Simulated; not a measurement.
# GeW: from a guess to a relaxed structure, part 2 of 2

The task: take a trial cell of GeW to zero force and stress.

DFT PBE, scalar-relativistic, plane waves, PAW.

## Step 4: Relaxation on the finer mesh

The end of the coarse run is made exact in the group found at a tolerance of 0.06 Å and reduced to its primitive cell.

input.yaml reads:

```yaml
crystal:
  lattice:
    - [0.0, 2.5783300889, 2.5783300889]
    - [2.5783300889, 0.0, 2.5783300889]
    - [2.5783300889, 2.5783300889, 0.0]
  atoms:
    - { symbol: Ge, position: [0.5, 0.5, 0.5] }
    - { symbol: W, position: [0.0, 0.0, 0.0] }
basis:
  ecutwfc: 420
kpoints:
  mp_grid: { grid: [18, 18, 18] }
hamiltonian:
  xc: pbe
scf:
  occupations: { method: gaussian, width: 0.1 }
output:
  forces: true
  stress: true
  eigenvalues: true
relax:
  adjacent_minimum: "off"
  f_tol: 0.01
  max_steps: 80
  cell: { stress_tol: 0.05 }
```

Command:

```bash
$ dft run input.yaml --threads 1 --pin off --max-ram 2048MiB --backend cpu --events-out ev --progress --plain --runs-dir out
```

Output (excerpt; [...] marks lines left out):

```text
Warning: RAYON_NUM_THREADS=1 ignored (pool sized by the plan → 1); use --threads N
[...]
Pseudopotentials: kind: paw
Pseudopotential: Ge, paw, valence charge 14, recommended cutoff 420 eV (normal), Ge.paw
Pseudopotential: W, paw, valence charge 14, recommended cutoff 420 eV (normal), W.paw
Functional definition: PBE
[...]
Crystal: 2 atoms, lattice volume = 34.280 Å³
Basis set: ecut = 420 eV, 645 PW (Γ), exchange–correlation on 50×50×50 points (8 copies of the dense FFT grid, shifted against one another)
Bands: 18, of which v1, the nominal top of the filled ones, is band 14 counted from 1 (13 counted from 0)
Symmetry: 48 space group operations
Space group: Fm-3m (ITA 225), of the structure as read, at distance tolerance 3.2e-5 Å
k-points: 195 of 5832
[...]
SCF iter   1: F=—  HF=-14678.063907 eV  |F-HF|=—  |Δ(HF+E_count)|=         —  Δρ=4.90e-3  dr2=9.09e-3  ethr=1.77e-3  ⟨swp⟩=5.4  Hψ=17744  notcnv=0
[...]
       -0.000113      -0.000000      -0.000000
       -0.000000      -0.000113      -0.000000
       -0.000000      -0.000000      -0.000113
  P = ⅓ Tr σ = -0.0001 GPa (-0.001 kbar)
--- Band table (eV; the first three rows and the last of 195) ---
  k-point 0: bands = ["-57.7980", "-22.0295", "-22.0295", "-22.0295", "-7.8375", "-7.8375", "-7.7781", "-7.7781", "-7.7781", "4.2809", "15.0017", "15.0017", "15.0017", "15.7388", "15.7388", "19.0372", "19.0372", "19.0372"]
[...]
--- Relaxed structure (3 steps of the walk, 3 accepted, 1 SCFs on fresh bases) ---
  F+E_penalty+E_count = -14678.06244984 eV   max|allowed force component| = 1.834e-29 eV/Å   (the final SCF, on the basis selected at the relaxed cell)
  cell:  # Å, volume = 34.2517 Å³
    - [7.515689183320796e-34, 2.5776111913968225, 2.5776111913968225]
    - [2.5776111913968225, -1.1719340240860058e-33, 2.5776111913968225]
    - [2.5776111913968225, 2.5776111913968225, -7.897826650988165e-34]
  atoms:
    - { symbol: Ge, position: [0.5, 0.5, 0.5] }
    - { symbol: W, position: [-2.917843559808707e-37, 3.4041508197746314e-37, 5.3493798596947225e-37] }
```

It took 17 s on 1 thread of Arm Neoverse V2, shared host; peak memory 0.4 GiB.

The steps of the relaxation:

```csv
step,E - E(step 1) (eV/cell),largest force component (eV/Å),pressure (GPa),volume (Å³)
1,0.0000,0.0000,-0.14,34.28
2,0.0000,0.0000,0.10,34.23
3,0.0000,0.0000,0.00,34.25
4,0.0000,0.0000,0.00,34.25
```

Step 1 is the start. Step 4 repeats the geometry before it on a plane-wave basis chosen anew for that cell, so its energy need not be comparable with the rows above.

Lengths and angles in the start's conventional setting:

|  | before | after | change |
| --- | --- | --- | --- |
| a (Å) | 5.157 | 5.155 | 0.0 % |
| b (Å) | 5.157 | 5.155 | 0.0 % |
| c (Å) | 5.157 | 5.155 | 0.0 % |
| volume (Å³/atom) | 17.14 | 17.13 | -0.1 % |
| shortest distance (Å) | 2.578 | 2.578 | 0.0 % |
| space group (0.01 Å) | Fm-3m | Fm-3m | same |

The run keeps the 48 symmetry operations of the start, so it could not have lowered the symmetry.

## Step 5: Variant: basis.precision f64, eigensolver.kind davidson, spin_polarized true

input.yaml reads:

```yaml
crystal:
  lattice:
    - [0.0, 2.5776111914, 2.5776111914]
    - [2.5776111914, 0.0, 2.5776111914]
    - [2.5776111914, 2.5776111914, 0.0]
  atoms:
    - { symbol: Ge, position: [0.5, 0.5, 0.5] }
    - { symbol: W, position: [0.0, 0.0, 0.0] }
basis:
  ecutwfc: 420
  precision: f64
kpoints:
  mp_grid: { grid: [18, 18, 18] }
hamiltonian:
  xc: pbe
scf:
  occupations: { method: gaussian, width: 0.1 }
  eigensolver: { kind: davidson }
output:
  forces: true
  eigenvalues: true
  stress: true
magnetization:
  spin_polarized: true
```

Command:

```bash
$ dft run input.yaml --threads 1 --pin off --max-ram 2048MiB --backend cpu --events-out ev --progress --plain --runs-dir out
```

Output (excerpt; [...] marks lines left out):

```text
Warning: RAYON_NUM_THREADS=1 ignored (pool sized by the plan → 1); use --threads N
band count auto-derived: 20 (N_el = 28.0; filled up to band 14; 18 by the electrons, moments and atoms)
[...]
[... 4 set-up lines as earlier in the session ...]
[...]
Crystal: 2 atoms, lattice volume = 34.252 Å³
Basis set: ecut = 420 eV, 645 PW (Γ), exchange–correlation on 50×50×50 points (8 copies of the dense FFT grid, shifted against one another)
Bands: 20, of which v1, the nominal top of the filled ones, is band 14 counted from 1 (13 counted from 0)
[... 2 set-up lines as earlier in the session ...]
k-points: 195 of 5832
[...]
Magnetization: 0.0000 μB (14.0000 up, 14.0000 down)
Absolute magnetization: 0.0000 μB (∫|ρ↑−ρ↓|)
Spin contamination: 0.0000 ħ² per cell (⟨S²⟩ above its minimum at these occupations)
Per-site moments (μB) at R_I (Å): [(0.0, 1.0632646164525001), (0.0, 1.0632646164525001)]
Free energy (F): -14678.062450 eV
[...]
E sigma→0 (E₀):  -14678.058503 eV
Entropy (-TS):   -0.007893 eV (-3.947 meV/atom)
Fermi energy:    16.685277 eV
[...]
--- Forces (eV/Å), atoms counted from 1 ---
  atom   1  Ge     0.00000000    -0.00000000     0.00000000
  atom   2  W     -0.00000000     0.00000000    -0.00000000
[...]
--- Stress (GPa, compression-positive) ---
       -0.000214      -0.000000       0.000000
        0.000000      -0.000214       0.000000
        0.000000       0.000000      -0.000214
  P = ⅓ Tr σ = -0.0002 GPa (-0.002 kbar)
--- Band table (eV; the first three rows and the last of 390) ---
  k-point 0 ↑: bands = ["-57.7980", "-22.0295", "-22.0295", "-22.0295", "-7.8374", "-7.8374", "-7.7780", "-7.7780", "-7.7780", "4.2809", "15.0017", "15.0017", "15.0017", "15.7388", "15.7388", "19.0372", "19.0372", "19.0372", "24.1572", "24.8198"]
[...]
```

Wall time 14 s (1 thread of Arm Neoverse V2, shared host); peak memory 0.41 GiB.

| run | ending | energy change | pressure (GPa) | gap (eV) | force (eV/Å) | cycles | time |
| --- | --- | --- | --- | --- | --- | --- | --- |
| step 4 | converged | 0 | 0.0 | 0.00 | 0.00 | - | 17 s |
| variant | converged | 0.0 meV/atom | 0.0 | 0.00 | 0.00 | 13 | 14 s |


## Step 6: What came out

The summary covers parts 1 to 2. Changes of volume or cell count from the first structure of part 1.

| quantity | value |
| --- | --- |
| symmetry at the end (tolerance 0.05 Å) | space group Fm-3m (No. 225) |
| conventional cell | a = 5.155 Å, b = 5.155 Å, c = 5.155 Å, α = 90.00°, β = 90.00°, γ = 90.00° |
| volume | 17.13 Å³/atom |
| energy over the elements | +0.87 eV/atom |
| gap on the mesh | none (metal) |

The space group Fm-3m (No. 225) is kept, and the volume per atom shrinks by 5.8 % from the first guess. With a positive formation energy it can't be a ground state. No finished test with a distortion of lower symmetry is shown, so the end may be a saddle point. The runs treat W without spin-orbit coupling.
